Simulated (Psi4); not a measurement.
# CH2FNOSn (SMILES O=C=[N][SnH2][F]): PBE/def2-QZVPP (density fitting, core potential, sweep point 6)

What is the vertical singlet–triplet gap of CH2FNOSn at PBE/def2-QZVPP (density fitting, core potential, sweep point 6)? 

Program for the calculation: Psi4 1.11.

## Step 1: The system as given

CH2FNOSn: 7 atoms, total charge 0, spin state singlet. As SMILES, `O=C=[N][SnH2][F]`. Geometry: relaxed at PBE0-D4/def2-TZVP. This is one conformer, not always the lowest.

Bond lengths: O1–C2 1.165 Å, C2–N3 1.203 Å, N3–Sn4 2.002 Å, Sn4–F5 1.915 Å, Sn4–H6 1.690 Å, Sn4–H7 1.694 Å. Angles: O1–C2–N3 176.3°, C2–N3–Sn4 138.7°, N3–Sn4–F5 104.6°, N3–Sn4–H6 107.3°, N3–Sn4–H7 109.3°, F5–Sn4–H6 107.1°, F5–Sn4–H7 106.4°, H6–Sn4–H7 120.9°.

## Step 2: A single-point energy at PBE/def2-QZVPP (density fitting, core potential, sweep point 6)

The input, input.in:

```
memory 1.6 GB

molecule m {
  0 1
  O     -0.41895228    -5.42219117    -1.76046886
  C     -0.22960172    -3.60332977    -0.53630427
  N     -0.03949528    -1.81073557     0.84924292
  Sn     0.29744289     1.94944147     0.60187777
  F     -1.65747878     2.85348645    -2.30565484
  H     -1.16898458     3.20516448     3.14677194
  H      3.33309894     2.69947377    -0.08163617
  units au
  symmetry c1
}

set basis def2-QZVPP
set puream true
set scf_type df
set dft_radial_points 99
set dft_spherical_points 590

result, w = energy('pbe', return_wfn=True)
```

Run with:

```bash
$ psi4 -i input.in -o input.out -n 1
```

input.out:

```text
[...]
    !!!  WARNING: ECP capability is in beta. Please check occupations closely.  !!!
[...]
  Running in c1 symmetry.
[...]
  Nuclear repulsion =  244.264027256676428
[...]
  Multiplicity = 1
[...]
  Nalpha       = 27
  Nbeta        = 27
[...]
    Number of basis functions: 370
[...]
   @DF-RKS iter   1:  -482.65061247086459   -8.37624e-01   3.50029e-03 DIIS/ADIIS
[...]
   @DF-RKS iter  11:  -483.32657537940344   -7.77470e-08   2.90423e-07 DIIS
[...]
    Orbital Energies [Eh]
    ---------------------
    Doubly Occupied:
       1A    -24.223365     2A    -18.795647     3A    -14.004801
       4A    -10.006571     5A     -4.939720     6A     -3.322212
       7A     -3.320884     8A     -3.318494     9A     -1.061925
      10A     -1.018989    11A     -0.991785    12A     -0.985777
      13A     -0.984011    14A     -0.983015    15A     -0.962299
      16A     -0.847616    17A     -0.537653    18A     -0.453770
      19A     -0.420076    20A     -0.416182    21A     -0.410083
      22A     -0.365190    23A     -0.361225    24A     -0.334546
      25A     -0.316534    26A     -0.277584    27A     -0.267241
[...]
  @DF-RKS Final Energy:  -483.32657537940344
   => Energetics <=
    Nuclear Repulsion Energy =            244.2640272566764281
    One-Electron Energy =               -1231.9865900039139888
    Two-Electron Energy =                 554.3222081579726819
    DFT Exchange-Correlation Energy =     -49.9262207901385295
    Empirical Dispersion Energy =           0.0000000000000000
    VV10 Nonlocal Energy =                  0.0000000000000000
    Total Energy =                       -483.3265753794034367
[...]
 Multipole Moments:
 ------------------------------------------------------------------------------------
     Multipole            Electronic (a.u.)      Nuclear  (a.u.)        Total (a.u.)
 ------------------------------------------------------------------------------------
 L = 1.  Multiply by 2.5417464519 to convert [e a0] to [Debye]
 Dipole X            :         10.7853462          -10.1364925            0.6488538
 Dipole Y            :         45.0172801          -44.1110156            0.9062645
 Dipole Z            :         19.3179290          -18.3843947            0.9335343
 Magnitude           :                                                    1.4538958
[...]
```

Wall time 2 min (1 thread of Intel Xeon Platinum 8259CL at 2.50GHz (Skylake/Cascade Lake), shared host); peak memory 1.4 GiB.

## Step 3: The triplet, same level

The input, ch2fnosn.inp:

```
memory 1600 mb

molecule mol {
  0 3
  O     -0.41895228    -5.42219117    -1.76046886
  C     -0.22960172    -3.60332977    -0.53630427
  N     -0.03949528    -1.81073557     0.84924292
  Sn     0.29744289     1.94944147     0.60187777
  F     -1.65747878     2.85348645    -2.30565484
  H     -1.16898458     3.20516448     3.14677194
  H      3.33309894     2.69947377    -0.08163617
  units bohr
  symmetry c1
}

set {
  basis                def2-QZVPP
  reference            uks
  puream               true
  scf_type             df
  dft_radial_points    99
  dft_spherical_points 590
  maxiter              100
}

E, wfn = energy('pbe', return_wfn=True)
```

Run with:

```bash
$ psi4 -i ch2fnosn.inp -o ch2fnosn.out -n 1
```

ch2fnosn.out:

```text
[...]
    !!!  WARNING: ECP capability is in beta. Please check occupations closely.  !!!
[...]
  Running in c1 symmetry.
[...]
  Nuclear repulsion =  244.264027256676428
[...]
  Multiplicity = 3
[...]
  Nalpha       = 28
  Nbeta        = 26
[...]
    Number of basis functions: 370
[...]
   @DF-UKS iter   1:  -482.16739661494756   -3.54408e-01   3.86150e-03 ADIIS/DIIS
[...]
   @DF-UKS iter  15:  -483.12744312455231   -1.56973e-07   6.51227e-07 DIIS
[...]
   @S^2 Observed:                2.006122535E+00
[...]
    Orbital Energies [Eh]
    ---------------------
    Alpha Occupied:
       1A    -24.213112     2A    -18.844527     3A    -14.053847
       4A    -10.028552     5A     -4.916635     6A     -3.298870
       7A     -3.297449     8A     -3.296405     9A     -1.061863
      10A     -1.050542    11A     -0.974682    12A     -0.966736
      13A     -0.962640    14A     -0.961876    15A     -0.945478
      16A     -0.890388    17A     -0.551225    18A     -0.490809
      19A     -0.463103    20A     -0.451062    21A     -0.429185
      22A     -0.372457    23A     -0.363071    24A     -0.332707
      25A     -0.326866    26A     -0.316005    27A     -0.309486
      28A     -0.088175
    Alpha Virtual:
[...]
  @DF-UKS Final Energy:  -483.12744312455231
   => Energetics <=
    Nuclear Repulsion Energy =            244.2640272566764281
    One-Electron Energy =               -1231.5925829529369366
    Two-Electron Energy =                 554.1017744670036791
    DFT Exchange-Correlation Energy =     -49.9006618952954710
    Empirical Dispersion Energy =           0.0000000000000000
    VV10 Nonlocal Energy =                  0.0000000000000000
    Total Energy =                       -483.1274431245523147
[...]
 Multipole Moments:
 ------------------------------------------------------------------------------------
     Multipole            Electronic (a.u.)      Nuclear  (a.u.)        Total (a.u.)
 ------------------------------------------------------------------------------------
 L = 1.  Multiply by 2.5417464519 to convert [e a0] to [Debye]
 Dipole X            :         10.6392773          -10.1364925            0.5027848
 Dipole Y            :         44.0088627          -44.1110156           -0.1021529
 Dipole Z            :         19.1006432          -18.3843947            0.7162485
 Magnitude           :                                                    0.8810446
[...]
```

Run time: 3.8 min. Hardware: 1 thread of Intel Xeon Platinum 8259CL at 2.50GHz (Skylake/Cascade Lake), shared host; peak memory 1.3 GiB.

## Step 4: Outcome

Level: PBE/def2-QZVPP (density fitting, core potential, sweep point 6).

```
                                        quantity          value
                           singlet: total energy  -483.32658 Eh
                          singlet: dipole moment         3.70 D
                            singlet: HOMO energy       -7.27 eV
                            singlet: LUMO energy       -2.05 eV
                          singlet: HOMO–LUMO gap        5.22 eV
                           triplet: total energy  -483.12744 Eh
                          triplet: dipole moment         2.24 D
     triplet: HOMO energy (highest over α and β)       -2.40 eV
                                   triplet: ⟨S²⟩          2.006
vertical energy of the triplet above the singlet       5.419 eV
```

At this shape the triplet lies 5.42 eV (125 kcal/mol) above the singlet.
